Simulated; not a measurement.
# OsPd4: one candidate of a structure search

The task: take a trial cell of OsPd4 to zero force and stress.

Program: an electronic-structure code. Level of theory: DFT PBE, scalar-relativistic, plane waves, PAW. These are calculated values, not measurements.

1 further run of the same task is left out (it didn't finish).

### Step 1. The system as given

It takes space group Pm-3m (No. 221, cubic). The conventional cell has a = 4.338 Å, b = 4.338 Å, c = 4.338 Å, α = 90.00°, β = 90.00°, γ = 90.00°. Pd (site symmetry 4/mmm) is surrounded by 2 Pd at 2.17 Å. Pd (site symmetry m-3m) has 6 Pd at 2.17 Å as nearest neighbours. Os (site symmetry m-3m) has 12 Pd at 3.07 Å as nearest neighbours.

Coordinates:

```xyz
5
Lattice="4.3382 0.0000 0.0000 0.0000 4.3382 0.0000 0.0000 0.0000 4.3382" Properties=species:S:1:pos:R:3 pbc="T T T"
Pd    0.0000    2.1691    2.1691
Pd    2.1691    0.0000    2.1691
Pd    2.1691    2.1691    0.0000
Pd    2.1691    2.1691    2.1691
Os    0.0000    0.0000    0.0000
```

Recipe of the guess: random cell by space group and Wyckoff sites (Pm-3m, No. 221). The dimensions are guesses.

### Step 2. The guess as it stands, on a coarse mesh

input.yaml

```yaml
crystal:
  lattice:
    - [4.33815734, 0.0, 0.0]
    - [0.0, 4.33815734, 0.0]
    - [0.0, 0.0, 4.33815734]
  atoms:
    - { symbol: Pd, position: [0.0, 0.5, 0.5] }
    - { symbol: Pd, position: [0.5, 0.0, 0.5] }
    - { symbol: Pd, position: [0.5, 0.5, 0.0] }
    - { symbol: Pd, position: [0.5, 0.5, 0.5] }
    - { symbol: Os, position: [0.0, 0.0, 0.0] }
basis:
  ecutwfc: 420
kpoints:
  mp_grid: { grid: [4, 4, 4] }
hamiltonian:
  xc: pbe
scf:
  occupations: { method: gaussian, width: 0.1 }
  lower_state_search: "off"
output:
  forces: true
  stress: true
  eigenvalues: true
```

The run is started by

```
dft run input.yaml --threads 1 --pin off --max-ram 2560MiB --backend cpu --events-out ev --progress --plain --runs-dir out
```

The log of the run (excerpt; [...] marks lines left out):

```text
[...]
SCF converged after 8 iterations
Free energy (F): -39263.711553 eV
[...]
E sigma→0 (E₀):  -39263.683782 eV
Entropy (-TS):   -0.055540 eV (-11.108 meV/atom)
Fermi energy:    18.536624 eV
[...]
--- Forces (eV/Å), atoms counted from 1 ---
  atom   1  Pd     0.00000000    -0.00000000    -0.00000000
  atom   2  Pd    -0.00000000    -0.00000000    -0.00000000
  atom   3  Pd     0.00000000     0.00000000     0.00000000
  atom   4  Pd     0.00000000    -0.00000000    -0.00000000
  atom   5  Os     0.00000000    -0.00000000    -0.00000000
[...]
--- Stress (GPa, compression-positive) ---
       43.359002       0.000000       0.000000
        0.000000      43.359002       0.000000
        0.000000       0.000000      43.359002
  P = ⅓ Tr σ = 43.3590 GPa (433.590 kbar)
--- Band table (eV; the first three rows and the last of 10) ---
[...]
```

Wall time 2.7 s (1 thread of Arm Neoverse V1, shared host); peak memory 0.33 GiB.

Read-out: pressure 43.4 GPa, largest force 0.00 eV/Å, gap on this mesh none (metal). A cheap, loose relaxation comes first.

### Step 3. Coarse relaxation

Changes to input.yaml since step 2:

```diff
@@ -24 +24,6 @@
   eigenvalues: true
+relax:
+  adjacent_minimum: "off"
+  f_tol: 0.04
+  max_steps: 70
+  cell: { stress_tol: 0.4 }
```

The run is started by

```
dft run input.yaml --threads 1 --pin off --max-ram 2560MiB --backend cpu --events-out ev --progress --plain --runs-dir out
```

The log of the run:

```text
Warning: RAYON_NUM_THREADS=1 ignored (pool sized by the plan → 1); use --threads N
Engine: dft, aarch64-unknown-linux-gnu
Pseudopotentials: kind: paw
Pseudopotential: Pd, paw, valence charge 18, recommended cutoff 420 eV (normal), Pd.paw
Pseudopotential: Os, paw, valence charge 16, recommended cutoff 420 eV (normal), Os.paw
Functional definition: PBE
  parameter kappa = 0.804
  parameter beta = 0.06672455060314922
  exchange = pbe_x(kappa = kappa, mu = beta*pi^2/3)
  correlation = pbe_c(beta = beta)
Crystal: 5 atoms, lattice volume = 81.642 Å³
Basis set: ecut = 420 eV, 1575 PW (Γ), exchange–correlation on 60×60×60 points (8 copies of the dense FFT grid, shifted against one another)
Bands: 53, of which v1, the nominal top of the filled ones, is band 44 counted from 1 (43 counted from 0)
Symmetry: 48 space group operations
Space group: Pm-3m (ITA 221), of the structure as read, at distance tolerance 4.3e-5 Å
k-points: 10 of 64
Non-local potential: Pd, projectors of the file, l = 0: 2, l = 1: 2, l = 2: 2, l = 3: 1
Non-local potential: Os, projectors of the file, l = 0: 3, l = 1: 2, l = 2: 2, l = 3: 1
PAW form: soft (Blöchl's): semilocal exchange-correlation on the pseudo side does not see the compensation charge
PAW one-centre angular grid: Pd, 590 points (default); XC on 64 Gauss nodes
PAW one-centre angular grid: Os, 590 points (default); XC on 64 Gauss nodes
Initial density: superposition of atomic densities (neutral atoms: chi_scale 0, normalization atom), corrected by the library's trained network
Initial wavefunctions: pseudopotential atomic-orbital guess
Functional: x = pbe(κ = 0.804, μ = 0.2195149727645171), c = pbe(β = 0.06672455060314922)
SCF iter   1: F=—  HF=-39263.821092 eV  |F-HF|=—  |Δ(HF+E_count)|=         —  Δρ=3.58e-2  dr2=2.19e0  ethr=1.77e-3  ⟨swp⟩=5.8  Hψ=1870  notcnv=0  defer=3
preconditioner: auto → Kerker (q_TF=auto, 2.763 Å⁻¹)  [metal: Δε(μ)=0.085 eV  Ē_g=7.309 eV  σ=0.100 eV  W_gap=0.41  n_scr=26 (ndim 8)  ℏωp=28.5 eV  f_vac=0.000  D(μ)=8.05/eV (n_scr^D=92)]
SCF iter   2: F=—  HF=-39263.733488 eV  |F-HF|=—  |Δ(HF+E_count)|=   8.76e-2  Δρ=1.55e-2  dr2=4.50e-1  ethr=1.77e-3  ⟨swp⟩=1.0  Hψ=610  notcnv=0  defer=4
SCF iter   3: F=—  HF=-39263.711801 eV  |F-HF|=—  |Δ(HF+E_count)|=   2.17e-2  Δρ=2.70e-3  dr2=8.10e-3  ethr=5.11e-4  ⟨swp⟩=1.0  Hψ=506  notcnv=0  defer=8
SCF iter   4: F=—  HF=-39263.711213 eV  |F-HF|=—  |Δ(HF+E_count)|=   5.88e-4  Δρ=4.44e-4  dr2=4.00e-4  ethr=9.20e-6  ⟨swp⟩=1.0  Hψ=506  notcnv=0  defer=8
SCF iter   5: F=—  HF=-39263.711191 eV  |F-HF|=—  |Δ(HF+E_count)|=   2.21e-5  Δρ=1.05e-4  dr2=9.09e-6  ethr=4.54e-7  ⟨swp⟩=1.6  Hψ=565  notcnv=0  defer=8
SCF iter   6: F=—  HF=-39263.711553 eV  |F-HF|=—  |Δ(HF+E_count)|=   3.62e-4  Δρ=3.46e-5  dr2=1.20e-6  ethr=1.03e-8  ⟨swp⟩=2.0  Hψ=909  notcnv=0  defer=8
SCF iter   7: F=—  HF=-39263.711553 eV  |F-HF|=—  |Δ(HF+E_count)|=   1.17e-8  Δρ=1.20e-5  dr2=1.32e-7  ethr=1.36e-9  ⟨swp⟩=2.3  Hψ=818  notcnv=0  defer=8
SCF iter   8: F=-39263.711553 eV  HF=-39263.711553 eV  |F-HF|=1.89e-10  |Δ(HF+E_count)|=   4.29e-9  Δρ=3.13e-6  dr2=4.51e-9  ethr=1.14e-10  ⟨swp⟩=8.4  Hψ=1843  notcnv=0
SCF 1 converged in 8 iterations: F = -39263.711553 eV  dr2 = 4.51e-9
relax step   1: F+E_penalty+E_count = -39263.71155253 eV  Δ(F+E_penalty+E_count) = +0.000e0 eV  max|allowed force component| = 5.690e-29 eV/Å  Δτ_max = 0.0000 Å  P = +43.359 GPa  Ω = 81.642 Å³  (8 SCF iters, dr2 threshold 1.00e-7 eV, accepted)
Crystal: 5 atoms, lattice volume = 94.174 Å³
Basis set: ecut = 420 eV, 1839 PW (Γ), exchange–correlation on 60×60×60 points (8 copies of the dense FFT grid, shifted against one another)
Initial density: handed on by an earlier stage of this run
Initial wavefunctions: those handed on with the density
SCF iter   1: F=—  HF=-39266.446595 eV  |F-HF|=—  |Δ(HF+E_count)|=         —  Δρ=7.13e-2  dr2=1.48e1  ethr=3.10e-3  ⟨swp⟩=4.9  Hψ=1594  notcnv=0
preconditioner: auto → Kerker (q_TF=auto, 2.698 Å⁻¹)  [metal: Δε(μ)=0.063 eV  Ē_g=6.481 eV  σ=0.100 eV  W_gap=0.34  n_scr=26 (ndim 8)  ℏωp=26.5 eV  f_vac=0.000  D(μ)=12.21/eV (n_scr^D=178)]
SCF iter   2: F=—  HF=-39265.897968 eV  |F-HF|=—  |Δ(HF+E_count)|=   5.49e-1  Δρ=3.42e-2  dr2=3.87e0  ethr=3.10e-3  ⟨swp⟩=1.2  Hψ=612  notcnv=0  defer=6
SCF iter   3: F=—  HF=-39265.707717 eV  |F-HF|=—  |Δ(HF+E_count)|=   1.90e-1  Δρ=7.73e-3  dr2=5.22e-2  ethr=3.10e-3  ⟨swp⟩=1.1  Hψ=510  notcnv=0  defer=6
SCF iter   4: F=—  HF=-39265.705016 eV  |F-HF|=—  |Δ(HF+E_count)|=   2.70e-3  Δρ=3.40e-3  dr2=3.05e-2  ethr=5.93e-5  ⟨swp⟩=1.4  Hψ=622  notcnv=0  defer=23
SCF iter   5: F=—  HF=-39265.703693 eV  |F-HF|=—  |Δ(HF+E_count)|=   1.32e-3  Δρ=9.85e-4  dr2=3.45e-3  ethr=3.46e-5  ⟨swp⟩=1.0  Hψ=507  notcnv=0  defer=23
SCF iter   6: F=—  HF=-39265.703479 eV  |F-HF|=—  |Δ(HF+E_count)|=   2.14e-4  Δρ=3.21e-4  dr2=1.50e-4  ethr=3.92e-6  ⟨swp⟩=1.0  Hψ=507  notcnv=0  defer=23
SCF iter   7: F=—  HF=-39265.703436 eV  |F-HF|=—  |Δ(HF+E_count)|=   4.31e-5  Δρ=9.93e-5  dr2=1.16e-5  ethr=1.70e-7  ⟨swp⟩=2.1  Hψ=718  notcnv=0  defer=23
SCF iter   8: F=—  HF=-39265.703436 eV  |F-HF|=—  |Δ(HF+E_count)|=   5.87e-7  Δρ=3.02e-5  dr2=1.89e-6  ethr=1.32e-8  ⟨swp⟩=2.0  Hψ=737  notcnv=0  defer=23
SCF iter   9: F=-39265.703436 eV  HF=-39265.703436 eV  |F-HF|=1.13e-7  |Δ(HF+E_count)|=   9.36e-9  Δρ=8.01e-6  dr2=1.40e-7  ethr=5.68e-10  ⟨swp⟩=8.6  Hψ=1800  notcnv=0
SCF 2 converged in 9 iterations: F = -39265.703436 eV  dr2 = 1.40e-7
relax step   2: F+E_penalty+E_count = -39265.70343630 eV  Δ(F+E_penalty+E_count) = -1.992e0 eV  max|allowed force component| = 7.699e-29 eV/Å  Δτ_max = 0.0000 Å  P = +11.709 GPa  Ω = 94.174 Å³  energy of the carried Pulay correction = -6.882e-3 eV  (9 SCF iters, dr2 threshold 5.00e-7 eV, accepted)
Crystal: 5 atoms, lattice volume = 99.833 Å³
Basis set: ecut = 420 eV, 1935 PW (Γ), exchange–correlation on 60×60×60 points (8 copies of the dense FFT grid, shifted against one another)
SCF iter   1: F=—  HF=-39266.086658 eV  |F-HF|=—  |Δ(HF+E_count)|=         —  Δρ=3.14e-2  dr2=3.03e0  ethr=3.10e-3  ⟨swp⟩=5.5  Hψ=1509  notcnv=0  defer=2
preconditioner: auto → Kerker (q_TF=auto, 2.672 Å⁻¹)  [metal: Δε(μ)=0.011 eV  Ē_g=5.952 eV  σ=0.100 eV  W_gap=0.06  n_scr=26 (ndim 8)  ℏωp=25.7 eV  f_vac=0.000  D(μ)=14.29/eV (n_scr^D=250)]
SCF iter   2: F=—  HF=-39265.984401 eV  |F-HF|=—  |Δ(HF+E_count)|=   1.02e-1  Δρ=1.26e-2  dr2=5.56e-1  ethr=3.10e-3  ⟨swp⟩=1.0  Hψ=610  notcnv=0  defer=2
SCF iter   3: F=—  HF=-39265.961441 eV  |F-HF|=—  |Δ(HF+E_count)|=   2.30e-2  Δρ=3.23e-3  dr2=8.57e-3  ethr=6.32e-4  ⟨swp⟩=1.0  Hψ=508  notcnv=0  defer=2
SCF iter   4: F=—  HF=-39265.960801 eV  |F-HF|=—  |Δ(HF+E_count)|=   6.40e-4  Δρ=2.20e-3  dr2=1.08e-2  ethr=9.74e-6  ⟨swp⟩=2.2  Hψ=869  notcnv=0  defer=2
SCF iter   5: F=—  HF=-39265.960357 eV  |F-HF|=—  |Δ(HF+E_count)|=   4.44e-4  Δρ=2.71e-4  dr2=1.09e-4  ethr=9.74e-6  ⟨swp⟩=1.0  Hψ=508  notcnv=0  defer=2
SCF iter   6: F=—  HF=-39265.960200 eV  |F-HF|=—  |Δ(HF+E_count)|=   1.57e-4  Δρ=1.66e-4  dr2=5.29e-5  ethr=1.24e-7  ⟨swp⟩=2.1  Hψ=730  notcnv=0  defer=2
SCF iter   7: F=—  HF=-39265.960200 eV  |F-HF|=—  |Δ(HF+E_count)|=   3.96e-7  Δρ=2.86e-5  dr2=9.56e-7  ethr=6.01e-8  ⟨swp⟩=1.0  Hψ=508  notcnv=0  defer=2
SCF iter   8: F=-39265.960200 eV  HF=-39265.960200 eV  |F-HF|=5.57e-8  |Δ(HF+E_count)|=   1.31e-7  Δρ=1.05e-5  dr2=1.20e-7  ethr=5.68e-10  ⟨swp⟩=8.3  Hψ=1831  notcnv=0
SCF 3 converged in 8 iterations: F = -39265.960200 eV  dr2 = 1.20e-7
relax step   3: F+E_penalty+E_count = -39265.96020012 eV  Δ(F+E_penalty+E_count) = -2.568e-1 eV  max|allowed force component| = 2.777e-29 eV/Å  Δτ_max = 0.0000 Å  P = +3.407 GPa  Ω = 99.833 Å³  energy of the carried Pulay correction = -9.681e-3 eV  (8 SCF iters, dr2 threshold 5.00e-7 eV, accepted)
[... 12 lines left out ...]
relax step   4: F+E_penalty+E_count = -39265.98872854 eV  Δ(F+E_penalty+E_count) = -2.853e-2 eV  max|allowed force component| = 1.010e-28 eV/Å  Δτ_max = 0.0000 Å  P = -0.212 GPa  Ω = 102.927 Å³  energy of the carried Pulay correction = -1.114e-2 eV  (7 SCF iters, dr2 threshold 5.00e-7 eV, accepted)
[... 11 lines left out ...]
relax step   5: F+E_penalty+E_count = -39266.01523497 eV  Δ(F+E_penalty+E_count) = -2.651e-2 eV  max|allowed force component| = 8.877e-29 eV/Å  Δτ_max = 0.0000 Å  P = +0.415 GPa  Ω = 102.927 Å³  stress off target by 4.15e-1 GPa  SCF on the basis re-selected at this cell (its energy is not comparable with the rows above)  (6 SCF iters)
[... 12 lines left out ...]
relax step   6: F+E_penalty+E_count = -39266.01564241 eV  Δ(F+E_penalty+E_count) = -4.074e-4 eV  max|allowed force component| = 4.144e-29 eV/Å  Δτ_max = 0.0000 Å  P = +0.043 GPa  Ω = 103.315 Å³  energy of the carried Pulay correction = -1.443e-4 eV  (6 SCF iters, dr2 threshold 4.30e-7 eV, accepted)
iter 1 solved again at ethr=1.38e-7 eV; its pass at ethr=3.10e-3 eV (dr2=1.21e-4 eV) is discarded
SCF iter   1: F=—  HF=-39266.015908 eV  |F-HF|=—  |Δ(HF+E_count)|=         —  Δρ=7.03e-6  dr2=3.08e-8  ethr=1.38e-7  ⟨swp⟩=2.8  Hψ=3052  notcnv=0
eigensolver tolerance schedule: the retry pair's looser diagonalisation over-reported the residual by 3930.44 of it (diagonalisation noise at 0.21 of the residual, at the tolerance the schedule requests for it); recorded, not acted on — ethr = c·dr2/N_el stays at c = 1.0e-1
preconditioner: auto → Kerker (q_TF=auto, 2.656 Å⁻¹)  [metal: Δε(μ)=0.038 eV  Ē_g=5.648 eV  σ=0.100 eV  W_gap=0.21  n_scr=26 (ndim 8)  ℏωp=25.3 eV  f_vac=0.000  D(μ)=16.56/eV (n_scr^D=256)]
SCF iter   2: F=—  HF=-39266.015684 eV  |F-HF|=—  |Δ(HF+E_count)|=   2.25e-4  Δρ=5.07e-6  dr2=4.20e-8  ethr=3.51e-11  ⟨swp⟩=3.0  Hψ=1186  notcnv=0
SCF iter   3: F=—  HF=-39266.015684 eV  |F-HF|=—  |Δ(HF+E_count)|=  4.07e-10  Δρ=3.06e-6  dr2=1.54e-8  ethr=3.51e-11  ⟨swp⟩=1.0  Hψ=530  notcnv=0
iter 4 did not close the SCF: its close was put off for the readings that it lacked (scf_convergence_deferred on its scf_iter line)
SCF iter   4: F=-39266.015684 eV  HF=-39266.015684 eV  |F-HF|=2.76e-10  |Δ(HF+E_count)|=   1.38e-9  Δρ=8.71e-7  dr2=1.02e-9  ethr=1.75e-11  ⟨swp⟩=1.0  Hψ=530  notcnv=0
iter 5 did not close the SCF: its close was put off for the readings that it lacked (scf_convergence_deferred on its scf_iter line)
SCF iter   5: F=-39266.015684 eV  HF=-39266.015684 eV  |F-HF|=5.31e-10  |Δ(HF+E_count)|=  8.73e-11  Δρ=7.76e-7  dr2=7.16e-10  ethr=1.16e-12  ⟨swp⟩=1.8  Hψ=591  notcnv=0
SCF iter   6: F=-39266.015684 eV  HF=-39266.015684 eV  |F-HF|=6.55e-11  |Δ(HF+E_count)|=  5.09e-11  Δρ=3.10e-7  dr2=9.12e-11  ethr=1.00e-12  ⟨swp⟩=2.0  Hψ=1276  notcnv=0
SCF 7 converged in 6 iterations: F = -39266.015684 eV  dr2 = 9.12e-11
relax step   7: F+E_penalty+E_count = -39266.01568390 eV  Δ(F+E_penalty+E_count) = -4.149e-5 eV  max|allowed force component| = 2.398e-29 eV/Å  Δτ_max = 0.0000 Å  P = +0.041 GPa  Ω = 103.315 Å³  stress off target by 4.14e-2 GPa  SCF on the basis re-selected at this cell (its energy is not comparable with the rows above)  (6 SCF iters)
basis re-selected at this cell: Δ(F+E_penalty+E_count) = -4.149e-5 eV, ΔP = -0.001 GPa vs the last step (what re-selecting the basis moved, of the pressure what is left beyond the Pulay correction that the steps carried, after the strain that the cell walked since its last selection, with what the two solves' SCF thresholds leave and, on support functions, any second-order correction that the steps lacked; it is no measure of the basis error at this ecutwfc). This SCF's stress stands 4.14e-2 GPa from its target on what of the cell is left free (relax.cell.stress_tol is 4.00e-1 GPa) and its largest allowed force component is 2.40e-29 eV/Å (relax.f_tol is 4.00e-2 eV/Å): within both
SCF converged after 6 iterations
Free energy (F): -39266.015684 eV
Harris-Foulkes:  -39266.015684 eV  (|F-HF|=6.55e-11)
Internal energy: -39265.932900 eV  (E = F + TS)
E sigma→0 (E₀):  -39265.974292 eV
Entropy (-TS):   -0.082784 eV (-16.557 meV/atom)
Fermi energy:    13.355291 eV
--- Per-component energies (eV) ---
  E_band       = -1244.981386
  E_kinetic    = 2617.237798
  E_local      = -11460.904019  (includes V_loc(G=0)·N_el)
  E_nonlocal   = 870.230743
  E_hartree    = 4689.565657
  E_xc         = -932.289959
  E_vxc        = -1117.793208  (∫ρ·V_xc dr)
  E_paw        = -24016.162571  (= ΣΔE_a)
  E_vpaw       = -1532.883914  (= ΣTr[D̂ρ^β])
  E_aug_tail   = 0.000736  (compensation charges beyond the density's cutoff)
  E_ewald      = -11033.611285
  E_smearing   = -0.082784  (= −TS)
  E_closure    = 0.000000  (closes the sum)
  Σ components = -39266.015684   (vs F -39266.015684, Δ=0.00e0)
--- Forces (eV/Å), atoms counted from 1 ---
  atom   1  Pd    -0.00000000    -0.00000000     0.00000000
  atom   2  Pd    -0.00000000     0.00000000     0.00000000
  atom   3  Pd    -0.00000000    -0.00000000     0.00000000
  atom   4  Pd     0.00000000    -0.00000000     0.00000000
  atom   5  Os     0.00000000     0.00000000     0.00000000
  max |Σ_I F_I| component: 4.84e-29 eV/Å
--- Stress (GPa, compression-positive) ---
        0.041385      -0.000000       0.000000
       -0.000000       0.041385      -0.000000
        0.000000      -0.000000       0.041385
  P = ⅓ Tr σ = 0.0414 GPa (0.414 kbar)
--- Band table (eV; the first three rows and the last of 10) ---
  k-point 0: bands = ["-71.9170", "-71.3456", "-70.5585", "-70.5585", "-70.5438", "-37.4600", "-37.4600", "-37.4600", "-36.3104", "-36.3104", "-36.3104", "-36.1346", "-36.1346", "-36.1346", "-36.1283", "-36.1283", "-36.1283", "-31.3051", "-31.3051", "-31.3051", "7.2981", "7.4997", "7.4997", "8.1075", "8.1075", "8.1075", "9.1912", "10.3880", "10.3880", "11.2166", "11.2166", "11.2166", "12.1548", "12.1548", "12.1548", "12.4714", "13.0786", "13.0786", "13.2935", "13.2935", "13.2935", "13.8459", "13.8459", "13.8459", "14.4790", "14.4790", "15.1231", "15.1231", "15.1231", "17.5712", "20.5981", "20.5981", "21.8448"]
  k-point 1: bands = ["-71.9170", "-71.3429", "-70.5591", "-70.5585", "-70.5463", "-37.4590", "-37.4590", "-37.3301", "-36.4486", "-36.3091", "-36.3091", "-36.1353", "-36.1353", "-36.1346", "-36.1307", "-36.1301", "-36.1301", "-31.3053", "-31.3051", "-31.3051", "7.5097", "7.5348", "8.1479", "8.1872", "8.3949", "8.3949", "9.4629", "10.5101", "10.6393", "11.1401", "11.3704", "11.3704", "11.5445", "11.5445", "12.1551", "12.3041", "12.6612", "12.9224", "12.9224", "13.1176", "13.2904", "13.3258", "13.3750", "13.3750", "13.7433", "13.8069", "14.2100", "16.4690", "16.4690", "18.0384", "20.5647", "20.8519", "20.8519"]
  k-point 2: bands = ["-71.9170", "-71.3401", "-70.5600", "-70.5585", "-70.5486", "-37.4580", "-37.4580", "-37.1338", "-36.6545", "-36.3077", "-36.3077", "-36.1367", "-36.1367", "-36.1347", "-36.1317", "-36.1314", "-36.1314", "-31.3056", "-31.3051", "-31.3051", "7.5195", "7.6959", "8.1902", "8.8099", "8.8099", "9.6652", "10.1132", "10.7140", "10.7395", "10.7960", "10.7960", "11.0082", "11.0620", "11.6036", "11.6036", "12.0155", "12.1553", "12.2234", "12.7743", "12.7743", "12.9566", "12.9566", "13.1273", "13.1739", "13.3639", "13.7623", "13.9278", "17.9200", "18.3463", "18.3463", "19.0067", "19.0067", "20.5280"]
  k-point 9: bands = ["-71.9169", "-71.3290", "-70.5600", "-70.5600", "-70.5600", "-37.1276", "-37.1276", "-37.1276", "-36.6747", "-36.6444", "-36.6444", "-36.1503", "-36.1503", "-36.1503", "-36.1234", "-36.1234", "-36.1234", "-31.3054", "-31.3054", "-31.3054", "9.6397", "9.6397", "9.6397", "9.8516", "9.9434", "9.9434", "9.9434", "10.0739", "10.0739", "10.7734", "10.7734", "10.7734", "11.0357", "11.0357", "11.0357", "11.6530", "11.6530", "12.2579", "12.2579", "12.2579", "12.4198", "12.9473", "12.9473", "12.9473", "13.5866", "13.5866", "15.0606", "15.0606", "15.0606", "15.5373", "16.6725", "16.6725", "16.6725"]
--- Relaxed structure (5 steps of the walk, 5 accepted, 2 SCFs on fresh bases) ---
  F+E_penalty+E_count = -39266.01568390 eV   max|allowed force component| = 2.398e-29 eV/Å   (the final SCF, on the basis selected at the relaxed cell)
  cell:  # Å, volume = 103.3152 Å³
    - [4.6923253277542845, 4.0043293427051274e-33, -7.864213939581212e-34]
    - [9.228414316855502e-34, 4.6923253277542845, 0.0]
    - [-2.7284007545485834e-34, 0.0, 4.6923253277542845]
  atoms:
    - { symbol: Pd, position: [-4.587495227205205e-35, 0.5, 0.5] }
    - { symbol: Pd, position: [0.5, -2.51572318912827e-35, 0.5] }
    - { symbol: Pd, position: [0.5, 0.5, -2.9596743401195196e-36] }
    - { symbol: Pd, position: [0.5, 0.5, 0.5] }
    - { symbol: Os, position: [-3.7883831553469215e-34, 1.3022567096504168e-34, 1.9237883210773416e-35] }
```

Run time: 21 s. Hardware: 1 thread of Arm Neoverse V1, shared host; peak memory 0.37 GiB.

The steps of the relaxation:

| step | energy from step 1 (eV/cell) | largest force component (eV/Å) | pressure (GPa) | volume (Å³) |
| --- | --- | --- | --- | --- |
| 1 | 0.0000 | 0.0000 | 43.36 | 81.64 |
| 2 | -1.9919 | 0.0000 | 11.71 | 94.17 |
| 3 | -2.2486 | 0.0000 | 3.41 | 99.83 |
| 4 | -2.2772 | 0.0000 | -0.21 | 102.93 |
| 5 | -2.3037 | 0.0000 | 0.41 | 102.93 |
| 6 | -2.3041 | 0.0000 | 0.04 | 103.32 |
| 7 | -2.3041 | 0.0000 | 0.04 | 103.32 |

Step 1 is the start. Steps 5, 7 each repeat the geometry before them on a plane-wave basis chosen anew, so the energy can jump there without any move.

|  | before | after | change |
| --- | --- | --- | --- |
| a (Å) | 4.338 | 4.692 | +8.2 % |
| b (Å) | 4.338 | 4.692 | +8.2 % |
| c (Å) | 4.338 | 4.692 | +8.2 % |
| volume (Å³/atom) | 16.33 | 20.66 | +26.5 % |
| shortest distance (Å) | 2.169 | 2.346 | +8.2 % |
| space group (0.01 Å) | Pm-3m | Pm-3m | same |

Forces and stress were held to the start's 48 operations: a distortion of lower symmetry was not tested.

(Continued in part 2 of 2.)
